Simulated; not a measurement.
# MgCd4Te: what a guessed cell relaxes into

Where does this trial cell of MgCd4Te go when cell and atoms are let free?

Computed with an electronic-structure code (DFT PBE, scalar-relativistic, plane waves, PAW, unless a step's input says otherwise).

**1. The starting structure**

It takes space group F-43m (No. 216, cubic). The conventional cell has a = 8.154 Å, b = 8.154 Å, c = 8.154 Å, α = 90.00°, β = 90.00°, γ = 90.00°. Around Mg (site symmetry -43m) lie 12 Cd at 3.38 Å and 4 Te at 3.53 Å. Cd (site symmetry 3m) has 6 Cd at 2.87 to 2.90 Å and 3 Mg at 3.38 Å and 3 Te at 3.38 Å as nearest neighbours. Te (site symmetry -43m) is surrounded by 12 Cd at 3.38 Å and 4 Mg at 3.53 Å.

Coordinates:

```
CELL_PARAMETERS angstrom
0.00000 4.07684 4.07684
4.07684 0.00000 4.07684
4.07684 4.07684 0.00000
ATOMIC_POSITIONS crystal
Mg 0.00000 0.00000 0.00000
Cd 0.87669 0.37444 0.37444
Cd 0.37444 0.37444 0.37444
Cd 0.37444 0.87669 0.37444
Cd 0.37444 0.37444 0.87669
Te 0.75000 0.75000 0.75000
```

A structure generator made this guess: species swapped into a database cell of ScCu4Sn (F-43m, No. 216), with Mg on the Sc sites, Cd on the Cu sites and Te on the Sn sites. Its size is a rough estimate.

**2. A first look at the guess**

input.yaml reads:

```yaml
crystal:
  lattice:
    - [0.0, 4.0768424, 4.0768424]
    - [4.0768424, 0.0, 4.0768424]
    - [4.0768424, 4.0768424, 0.0]
  atoms:
    - { symbol: Mg, position: [0.0, 0.0, 0.0] }
    - { symbol: Cd, position: [0.87668604, 0.37443799, 0.37443799] }
    - { symbol: Cd, position: [0.37443799, 0.37443799, 0.37443799] }
    - { symbol: Cd, position: [0.37443799, 0.87668604, 0.37443799] }
    - { symbol: Cd, position: [0.37443799, 0.37443799, 0.87668604] }
    - { symbol: Te, position: [0.75, 0.75, 0.75] }
basis:
  ecutwfc: 420
kpoints:
  mp_grid: { grid: [4, 4, 4] }
hamiltonian:
  xc: pbe
scf:
  occupations: { method: gaussian, width: 0.1 }
  lower_state_search: "off"
output:
  forces: true
  stress: true
  eigenvalues: true
```

Launch:

```console
> dft run input.yaml --threads 1 --pin off --max-ram 2560MiB --backend cpu --events-out ev --progress --plain --runs-dir out
```

The log of the run, shortened:

```text
Warning: RAYON_NUM_THREADS=1 ignored (pool sized by the plan → 1); use --threads N
[...]
Pseudopotentials: kind: paw
Pseudopotential: Mg, paw, valence charge 10, recommended cutoff 420 eV (normal), Mg.paw
Pseudopotential: Cd, paw, valence charge 20, recommended cutoff 420 eV (normal), Cd.paw
Pseudopotential: Te, paw, valence charge 16, recommended cutoff 420 eV (normal), Te.paw
Functional definition: PBE
[...]
Crystal: 6 atoms, lattice volume = 135.519 Å³
Basis set: ecut = 420 eV, 2685 PW (Γ), exchange–correlation on 80×80×80 points (8 copies of the dense FFT grid, shifted against one another)
Bands: 64, of which v1, the nominal top of the filled ones, is band 53 counted from 1 (52 counted from 0)
Symmetry: 24 space group operations
Space group: F-43m (ITA 216), of the structure as read, at distance tolerance 5.1e-5 Å
k-points: 8 of 64 (time reversal used)
[...]
SCF iter   1: F=—  HF=-41920.975174 eV  |F-HF|=—  |Δ(HF+E_count)|=         —  Δρ=1.53e-3  dr2=7.85e-3  ethr=1.77e-3  ⟨swp⟩=6.9  Hψ=1847  notcnv=0  defer=2
[...]
SCF iter   6: F=-41920.973843 eV  HF=-41920.973843 eV  |F-HF|=2.13e-8  |Δ(HF+E_count)|=   6.59e-8  Δρ=5.72e-6  dr2=7.65e-8  ethr=9.43e-11  ⟨swp⟩=8.8  Hψ=2171  notcnv=0
[...]
SCF converged after 6 iterations
Free energy (F): -41920.973843 eV
[...]
E sigma→0 (E₀):  -41920.968667 eV
Entropy (-TS):   -0.010351 eV (-1.725 meV/atom)
Fermi energy:    13.165202 eV
[...]
--- Forces (eV/Å), atoms counted from 1 ---
  atom   1  Mg     0.00000000    -0.00000000    -0.00000000
  atom   2  Cd    -0.00912099     0.00912099     0.00912099
  atom   3  Cd    -0.00912099    -0.00912099    -0.00912099
  atom   4  Cd     0.00912099    -0.00912099     0.00912099
  atom   5  Cd     0.00912099     0.00912099    -0.00912099
  atom   6  Te    -0.00000000    -0.00000000     0.00000000
[...]
--- Stress (GPa, compression-positive) ---
        5.504276      -0.000000      -0.000000
       -0.000000       5.504276       0.000000
        0.000000       0.000000       5.504276
  P = ⅓ Tr σ = 5.5043 GPa (55.043 kbar)
--- Band table (eV; the first three rows and the last of 8) ---
[...]
```

It took 3.8 s on 1 thread of Intel Xeon Platinum 8375C at 2.90GHz (Ice Lake), shared host; peak memory 0.44 GiB.

From the probe: pressure 5.5 GPa, largest force 0.02 eV/Å, gap on this mesh none (metal). A cheap, loose relaxation comes first.

**3. Coarse relaxation**

Changes to input.yaml since step 2:

```diff
@@ -25 +25,6 @@
   eigenvalues: true
+relax:
+  adjacent_minimum: "off"
+  f_tol: 0.04
+  max_steps: 70
+  cell: { stress_tol: 0.4 }
```

Launch:

```console
> dft run input.yaml --threads 1 --pin off --max-ram 2560MiB --backend cpu --events-out ev --progress --plain --runs-dir out
```

The log of the run:

```text
Warning: RAYON_NUM_THREADS=1 ignored (pool sized by the plan → 1); use --threads N
Engine: dft, x86_64-unknown-linux-gnu
[... 5 set-up lines as earlier in the session ...]
  parameter kappa = 0.804
  parameter beta = 0.06672455060314922
  exchange = pbe_x(kappa = kappa, mu = beta*pi^2/3)
  correlation = pbe_c(beta = beta)
Crystal: 6 atoms, lattice volume = 135.519 Å³
Basis set: ecut = 420 eV, 2685 PW (Γ), exchange–correlation on 80×80×80 points (8 copies of the dense FFT grid, shifted against one another)
Bands: 64, of which v1, the nominal top of the filled ones, is band 53 counted from 1 (52 counted from 0)
[... 2 set-up lines as earlier in the session ...]
k-points: 8 of 64 (time reversal used)
Non-local potential: Mg, projectors of the file, l = 0: 3, l = 1: 2, l = 2: 1
Non-local potential: Cd, projectors of the file, l = 0: 3, l = 1: 2, l = 2: 2, l = 3: 1
Non-local potential: Te, projectors of the file, l = 0: 2, l = 1: 2, l = 2: 2, l = 3: 2
PAW form: soft (Blöchl's): semilocal exchange-correlation on the pseudo side does not see the compensation charge
PAW one-centre angular grid: Mg, 110 points (default); XC on 64 Gauss nodes
PAW one-centre angular grid: Cd, 590 points (default); XC on 64 Gauss nodes
PAW one-centre angular grid: Te, 590 points (default); XC on 64 Gauss nodes
Initial density: superposition of atomic densities (neutral atoms: chi_scale 0, normalization atom), corrected by the library's trained network
Initial wavefunctions: pseudopotential atomic-orbital guess
Functional: x = pbe(κ = 0.804, μ = 0.2195149727645171), c = pbe(β = 0.06672455060314922)
SCF iter   1: F=—  HF=-41920.975174 eV  |F-HF|=—  |Δ(HF+E_count)|=         —  Δρ=1.53e-3  dr2=7.85e-3  ethr=1.77e-3  ⟨swp⟩=6.9  Hψ=1847  notcnv=0  defer=2
preconditioner: auto → Resta (q_TF=auto, 2.619 Å⁻¹)  ε∞=5.1  [insulator: Δε(μ)=0.502 eV  Ē_g=11.778 eV  σ=0.100 eV  W_gap=0.82  n_scr=50 (ndim 8)  ℏωp=23.9 eV  f_vac=0.000  D(μ)=2.09/eV (n_scr^D=14)  ε∞_Penn≈5.1]
SCF iter   2: F=—  HF=-41920.974252 eV  |F-HF|=—  |Δ(HF+E_count)|=   9.22e-4  Δρ=8.57e-4  dr2=2.28e-3  ethr=7.41e-6  ⟨swp⟩=2.0  Hψ=843  notcnv=0  defer=4
SCF iter   3: F=—  HF=-41920.973858 eV  |F-HF|=—  |Δ(HF+E_count)|=   3.94e-4  Δρ=1.69e-4  dr2=6.76e-5  ethr=2.15e-6  ⟨swp⟩=2.0  Hψ=621  notcnv=0  defer=4
SCF iter   4: F=—  HF=-41920.973843 eV  |F-HF|=—  |Δ(HF+E_count)|=   1.45e-5  Δρ=6.33e-5  dr2=4.93e-6  ethr=6.38e-8  ⟨swp⟩=2.0  Hψ=714  notcnv=0  defer=4
SCF iter   5: F=—  HF=-41920.973843 eV  |F-HF|=—  |Δ(HF+E_count)|=   3.20e-7  Δρ=2.17e-5  dr2=4.78e-7  ethr=4.65e-9  ⟨swp⟩=2.0  Hψ=856  notcnv=0  defer=4
SCF iter   6: F=-41920.973843 eV  HF=-41920.973843 eV  |F-HF|=2.12e-8  |Δ(HF+E_count)|=   6.55e-8  Δρ=5.72e-6  dr2=7.65e-8  ethr=9.43e-11  ⟨swp⟩=9.5  Hψ=2306  notcnv=0
SCF 1 converged in 6 iterations: F = -41920.973843 eV  dr2 = 7.65e-8
relax step   1: F+E_penalty+E_count = -41920.97384284 eV  Δ(F+E_penalty+E_count) = +0.000e0 eV  max|allowed force component| = 9.121e-3 eV/Å  Δτ_max = 0.0000 Å  P = +5.504 GPa  Ω = 135.519 Å³  (6 SCF iters, dr2 threshold 1.00e-7 eV, accepted)
Crystal: 6 atoms, lattice volume = 152.842 Å³
Basis set: ecut = 420 eV, 2975 PW (Γ), exchange–correlation on 80×80×80 points (8 copies of the dense FFT grid, shifted against one another)
Initial density: handed on by an earlier stage of this run
Initial wavefunctions: those handed on with the density
iter 1 solved again at ethr=1.14e-4 eV; its pass at ethr=3.10e-3 eV (dr2=1.21e-1 eV) is discarded
SCF iter   1: F=—  HF=-41921.232954 eV  |F-HF|=—  |Δ(HF+E_count)|=         —  Δρ=5.47e-3  dr2=1.22e-1  ethr=1.14e-4  ⟨swp⟩=2.0  Hψ=2684  notcnv=0
preconditioner: auto → Resta (q_TF=auto, 2.567 Å⁻¹)  ε∞=5.0  [insulator: Δε(μ)=0.334 eV  Ē_g=11.309 eV  σ=0.100 eV  W_gap=0.69  n_scr=58 (ndim 8)  ℏωp=22.5 eV  f_vac=0.000  D(μ)=1.99/eV (n_scr^D=14)  ε∞_Penn≈5.0]
SCF iter   2: F=—  HF=-41921.202670 eV  |F-HF|=—  |Δ(HF+E_count)|=   3.03e-2  Δρ=2.15e-3  dr2=2.08e-2  ethr=1.14e-4  ⟨swp⟩=2.0  Hψ=586  notcnv=0
SCF iter   3: F=—  HF=-41921.197667 eV  |F-HF|=—  |Δ(HF+E_count)|=   5.00e-3  Δρ=6.73e-4  dr2=7.04e-4  ethr=1.97e-5  ⟨swp⟩=2.0  Hψ=680  notcnv=0
SCF iter   4: F=—  HF=-41921.197598 eV  |F-HF|=—  |Δ(HF+E_count)|=   6.92e-5  Δρ=1.41e-4  dr2=4.19e-5  ethr=6.64e-7  ⟨swp⟩=2.5  Hψ=843  notcnv=0
SCF iter   5: F=—  HF=-41921.197568 eV  |F-HF|=—  |Δ(HF+E_count)|=   3.00e-5  Δρ=6.08e-5  dr2=5.69e-6  ethr=3.95e-8  ⟨swp⟩=2.0  Hψ=740  notcnv=0
SCF iter   6: F=—  HF=-41921.197567 eV  |F-HF|=—  |Δ(HF+E_count)|=   9.09e-7  Δρ=1.86e-5  dr2=6.14e-7  ethr=5.37e-9  ⟨swp⟩=2.0  Hψ=863  notcnv=0
SCF iter   7: F=-41921.197567 eV  HF=-41921.197567 eV  |F-HF|=2.31e-9  |Δ(HF+E_count)|=   8.28e-8  Δρ=3.45e-6  dr2=2.78e-8  ethr=5.66e-10  ⟨swp⟩=6.6  Hψ=2106  notcnv=0
SCF 2 converged in 7 iterations: F = -41921.197567 eV  dr2 = 2.78e-8
relax step   2: F+E_penalty+E_count = -41921.19756687 eV  Δ(F+E_penalty+E_count) = -2.237e-1 eV  max|allowed force component| = 4.799e-2 eV/Å  Δτ_max = 0.0053 Å  P = -0.523 GPa  Ω = 152.842 Å³  energy of the carried Pulay correction = -5.034e-3 eV  (7 SCF iters, dr2 threshold 6.00e-7 eV, accepted)
Crystal: 6 atoms, lattice volume = 151.201 Å³
Basis set: ecut = 420 eV, 2891 PW (Γ), exchange–correlation on 80×80×80 points (8 copies of the dense FFT grid, shifted against one another)
iter 1 solved again at ethr=7.10e-7 eV; its pass at ethr=3.10e-3 eV (dr2=7.53e-4 eV) is discarded
SCF iter   1: F=—  HF=-41921.202640 eV  |F-HF|=—  |Δ(HF+E_count)|=         —  Δρ=4.86e-4  dr2=7.74e-4  ethr=7.10e-7  ⟨swp⟩=2.0  Hψ=2371  notcnv=0
preconditioner: auto → Resta (q_TF=auto, 2.571 Å⁻¹)  ε∞=5.0  [insulator: Δε(μ)=0.391 eV  Ē_g=11.252 eV  σ=0.100 eV  W_gap=0.72  n_scr=50 (ndim 8)  ℏωp=22.6 eV  f_vac=0.000  D(μ)=2.00/eV (n_scr^D=14)  ε∞_Penn≈5.0]
SCF iter   2: F=—  HF=-41921.202448 eV  |F-HF|=—  |Δ(HF+E_count)|=   1.91e-4  Δρ=2.02e-4  dr2=1.27e-4  ethr=7.10e-7  ⟨swp⟩=1.8  Hψ=529  notcnv=0
SCF iter   3: F=—  HF=-41921.202401 eV  |F-HF|=—  |Δ(HF+E_count)|=   4.71e-5  Δρ=5.14e-5  dr2=4.94e-6  ethr=1.20e-7  ⟨swp⟩=2.0  Hψ=584  notcnv=0
SCF iter   4: F=-41921.202401 eV  HF=-41921.202401 eV  |F-HF|=4.05e-8  |Δ(HF+E_count)|=   2.36e-9  Δρ=1.67e-5  dr2=3.40e-7  ethr=5.66e-10  ⟨swp⟩=7.5  Hψ=2182  notcnv=0
SCF 3 converged in 4 iterations: F = -41921.202401 eV  dr2 = 3.40e-7
relax step   3: F+E_penalty+E_count = -41921.20240117 eV  Δ(F+E_penalty+E_count) = -4.834e-3 eV  max|allowed force component| = 7.778e-3 eV/Å  Δτ_max = 0.0074 Å  P = -0.115 GPa  Ω = 151.201 Å³  energy of the carried Pulay correction = -4.588e-3 eV  (4 SCF iters, dr2 threshold 6.00e-7 eV, accepted)
Initial wavefunctions: pseudopotential atomic-orbital guess (no wavefunctions were taken with the density)
iter 1 solved again at ethr=3.63e-8 eV; its pass at ethr=3.10e-3 eV (dr2=3.85e-5 eV) is discarded
SCF iter   1: F=—  HF=-41921.205623 eV  |F-HF|=—  |Δ(HF+E_count)|=         —  Δρ=2.88e-4  dr2=1.25e-5  ethr=3.63e-8  ⟨swp⟩=4.0  Hψ=3192  notcnv=0
preconditioner: auto → Resta (q_TF=auto, 2.571 Å⁻¹)  ε∞=5.0  [insulator: Δε(μ)=0.388 eV  Ē_g=11.259 eV  σ=0.100 eV  W_gap=0.71  n_scr=50 (ndim 8)  ℏωp=22.6 eV  f_vac=0.000  D(μ)=2.00/eV (n_scr^D=14)  ε∞_Penn≈5.0]
SCF iter   2: F=—  HF=-41921.205939 eV  |F-HF|=—  |Δ(HF+E_count)|=   3.16e-4  Δρ=1.43e-4  dr2=3.42e-6  ethr=1.18e-8  ⟨swp⟩=2.0  Hψ=806  notcnv=0
SCF iter   3: F=—  HF=-41921.206028 eV  |F-HF|=—  |Δ(HF+E_count)|=   8.93e-5  Δρ=2.96e-5  dr2=1.75e-7  ethr=3.23e-9  ⟨swp⟩=2.2  Hψ=744  notcnv=0
SCF iter   4: F=—  HF=-41921.206032 eV  |F-HF|=—  |Δ(HF+E_count)|=   3.15e-6  Δρ=2.56e-6  dr2=7.98e-9  ethr=1.65e-10  ⟨swp⟩=2.1  Hψ=803  notcnv=0
SCF iter   5: F=-41921.206032 eV  HF=-41921.206032 eV  |F-HF|=1.16e-10  |Δ(HF+E_count)|=   2.90e-9  Δρ=8.85e-7  dr2=1.41e-9  ethr=3.62e-12  ⟨swp⟩=6.8  Hψ=2054  notcnv=0
SCF 4 converged in 5 iterations: F = -41921.206032 eV  dr2 = 1.41e-9
relax step   4: F+E_penalty+E_count = -41921.20603159 eV  Δ(F+E_penalty+E_count) = -3.630e-3 eV  max|allowed force component| = 7.781e-3 eV/Å  Δτ_max = 0.0000 Å  P = -0.135 GPa  Ω = 151.201 Å³  stress off target by 1.35e-1 GPa  SCF on the basis re-selected at this cell (its energy is not comparable with the rows above)  (5 SCF iters)
basis re-selected at this cell: Δ(F+E_penalty+E_count) = -3.630e-3 eV, ΔP = -0.020 GPa vs the last step (what re-selecting the basis moved, of the pressure what is left beyond the Pulay correction that the steps carried, after the strain that the cell walked since its last selection, with what the two solves' SCF thresholds leave and, on support functions, any second-order correction that the steps lacked; it is no measure of the basis error at this ecutwfc). This SCF's stress stands 1.35e-1 GPa from its target on what of the cell is left free (relax.cell.stress_tol is 4.00e-1 GPa) and its largest allowed force component is 7.78e-3 eV/Å (relax.f_tol is 4.00e-2 eV/Å): within both
SCF converged after 5 iterations
Free energy (F): -41921.206032 eV
Harris-Foulkes:  -41921.206032 eV  (|F-HF|=1.16e-10)
Internal energy: -41921.196048 eV  (E = F + TS)
E sigma→0 (E₀):  -41921.201040 eV
Entropy (-TS):   -0.009983 eV (-1.664 meV/atom)
Fermi energy:    11.260260 eV
--- Per-component energies (eV) ---
  E_band       = -2389.186434
  E_kinetic    = 2273.009042
  E_local      = -16567.938207  (includes V_loc(G=0)·N_el)
  E_nonlocal   = -86.059763
  E_hartree    = 7791.816517
  E_xc         = -859.788510
  E_vxc        = -1027.509676  (∫ρ·V_xc dr)
  E_paw        = -21284.355081  (= ΣΔE_a)
  E_vpaw       = -2564.322056  (= ΣTr[D̂ρ^β])
  E_aug_tail   = -0.000145  (compensation charges beyond the density's cutoff)
  E_ewald      = -13187.879902
  E_smearing   = -0.009983  (= −TS)
  E_closure    = -0.000000  (closes the sum)
  Σ components = -41921.206032   (vs F -41921.206032, Δ=0.00e0)
--- Forces (eV/Å), atoms counted from 1 ---
  atom   1  Mg    -0.00000000    -0.00000000    -0.00000000
  atom   2  Cd    -0.00778056     0.00778056     0.00778056
  atom   3  Cd    -0.00778056    -0.00778056    -0.00778056
  atom   4  Cd     0.00778056    -0.00778056     0.00778056
  atom   5  Cd     0.00778056     0.00778056    -0.00778056
  atom   6  Te    -0.00000000    -0.00000000    -0.00000000
  max |Σ_I F_I| component: 1.50e-16 eV/Å
--- Stress (GPa, compression-positive) ---
       -0.135060      -0.000000      -0.000000
       -0.000000      -0.135060       0.000000
       -0.000000       0.000000      -0.135060
  P = ⅓ Tr σ = -0.1351 GPa (-1.351 kbar)
--- Band table (eV; the first three rows and the last of 8) ---
  k-point 0: bands = ["-91.8501", "-91.8463", "-91.8463", "-91.8463", "-65.7189", "-52.9520", "-52.9159", "-52.9159", "-52.9159", "-52.8991", "-52.8991", "-52.8853", "-52.8853", "-52.8853", "-52.8809", "-52.8809", "-52.8809", "-32.4750", "-32.4750", "-32.4750", "-26.0307", "-26.0307", "-26.0307", "-26.0295", "-26.0295", "-0.3258", "1.0499", "1.5561", "1.5561", "1.5561", "1.6986", "1.6986", "1.9864", "1.9864", "1.9864", "2.5134", "2.5134", "2.5134", "2.5605", "2.5605", "2.6287", "2.6287", "2.6287", "3.0248", "3.0248", "3.0248", "4.9740", "8.2782", "8.2782", "8.2782", "9.3617", "10.6026", "10.6026", "10.6026", "11.8667", "11.9887", "11.9887", "11.9887", "12.1841", "12.1841", "17.5960", "17.5960", "17.5960", "20.5407"]
  k-point 1: bands = ["-91.8497", "-91.8467", "-91.8463", "-91.8463", "-65.7189", "-52.9472", "-52.9161", "-52.9142", "-52.9142", "-52.8978", "-52.8978", "-52.8899", "-52.8867", "-52.8867", "-52.8826", "-52.8826", "-52.8810", "-32.4750", "-32.4750", "-32.4750", "-26.0307", "-26.0307", "-26.0307", "-26.0295", "-26.0295", "-0.2491", "1.1911", "1.6095", "1.6370", "1.6370", "1.7960", "1.7960", "2.0367", "2.0628", "2.0628", "2.4374", "2.4374", "2.4436", "2.5108", "2.5357", "2.5357", "2.6183", "2.6183", "2.8212", "2.8212", "3.0248", "4.7425", "7.4062", "8.1310", "8.1310", "9.0484", "10.3675", "10.3675", "10.5841", "11.6044", "11.6044", "12.9358", "14.3066", "14.3066", "14.4710", "15.8539", "16.7309", "16.7309", "19.1281"]
  k-point 2: bands = ["-91.8492", "-91.8472", "-91.8463", "-91.8463", "-65.7189", "-52.9414", "-52.9165", "-52.9124", "-52.9124", "-52.8954", "-52.8941", "-52.8941", "-52.8913", "-52.8913", "-52.8835", "-52.8835", "-52.8810", "-32.4750", "-32.4750", "-32.4750", "-26.0307", "-26.0307", "-26.0307", "-26.0295", "-26.0295", "-0.1715", "1.3363", "1.6770", "1.6770", "1.7582", "2.0865", "2.0865", "2.0908", "2.1830", "2.1830", "2.1985", "2.2729", "2.2729", "2.4285", "2.4285", "2.5083", "2.5603", "2.5603", "2.6414", "2.6414", "3.0248", "4.4519", "6.7104", "8.0312", "8.0312", "8.9797", "9.8558", "9.8558", "11.2996", "12.9698", "12.9888", "12.9888", "14.2751", "14.2751", "16.0390", "16.9917", "16.9917", "17.8625", "18.6347"]
  k-point 7: bands = ["-91.8483", "-91.8481", "-91.8463", "-91.8463", "-65.7189", "-52.9307", "-52.9289", "-52.9083", "-52.9081", "-52.8967", "-52.8960", "-52.8929", "-52.8925", "-52.8869", "-52.8866", "-52.8848", "-52.8847", "-32.4750", "-32.4750", "-32.4750", "-26.0307", "-26.0307", "-26.0307", "-26.0295", "-26.0295", "-0.1337", "1.6956", "1.7190", "1.7495", "1.7562", "2.0424", "2.0463", "2.0540", "2.1194", "2.2179", "2.2214", "2.3052", "2.3465", "2.3766", "2.3888", "2.4869", "2.4898", "2.5848", "2.6571", "2.6703", "2.6733", "5.2623", "5.4635", "6.3206", "8.7698", "9.0923", "9.8350", "10.8715", "12.0557", "12.4814", "13.6918", "14.3980", "15.2508", "15.3734", "15.4696", "15.5783", "16.2373", "18.0562", "18.1683"]
--- Relaxed structure (3 steps of the walk, 3 accepted, 1 SCFs on fresh bases) ---
  F+E_penalty+E_count = -41921.20603159 eV   max|allowed force component| = 7.781e-3 eV/Å   (the final SCF, on the basis selected at the relaxed cell)
  cell:  # Å, volume = 151.2006 Å³
    - [3.872482745000648e-33, 4.228385297468204, 4.228385297468204]
    - [4.228385297468204, 2.9043620587504858e-33, 4.228385297468204]
    - [4.228385297468204, 4.228385297468204, 5.961585278487839e-33]
  atoms:
    - { symbol: Mg, position: [3.545909273706042e-20, 2.0679515482946415e-25, -7.091756508866237e-20] }
    - { symbol: Cd, position: [0.8762477401430202, 0.37458408661899306, 0.3745840866189931] }
    - { symbol: Cd, position: [0.37458408661899306, 0.37458408661899306, 0.37458408661899306] }
    - { symbol: Cd, position: [0.37458408661899306, 0.8762477401430202, 0.3745840866189931] }
    - { symbol: Cd, position: [0.37458408661899306, 0.37458408661899306, 0.8762477401430202] }
    - { symbol: Te, position: [0.75, 0.75, 0.75] }
```

It took 19 s on 1 thread of Intel Xeon Platinum 8375C at 2.90GHz (Ice Lake), shared host; peak memory 0.48 GiB.

The steps of the relaxation:

```
step  energy from step 1 (eV/cell)  largest force component (eV/Å)  pressure (GPa)  volume (Å³)
   1                        0.0000                          0.0091            5.50       135.52
   2                       -0.2237                          0.0480           -0.52       152.84
   3                       -0.2286                          0.0078           -0.12       151.20
   4                       -0.2322                          0.0078           -0.14       151.20
```

Step 1 is the start. Step 4 repeats the geometry before it on a plane-wave basis chosen anew for that cell, so its energy need not be comparable with the rows above.

Lengths and angles in the start's conventional setting:

|  | before | after | change |
| --- | --- | --- | --- |
| a (Å) | 8.154 | 8.457 | +3.7 % |
| b (Å) | 8.154 | 8.457 | +3.7 % |
| c (Å) | 8.154 | 8.457 | +3.7 % |
| volume (Å³/atom) | 22.59 | 25.20 | +11.6 % |
| shortest distance (Å) | 2.870 | 2.980 | +3.8 % |
| space group (0.01 Å) | F-43m | F-43m | same |

The run keeps the 24 symmetry operations of the start, so it could not have lowered the symmetry.

[end of part 1 of 2]
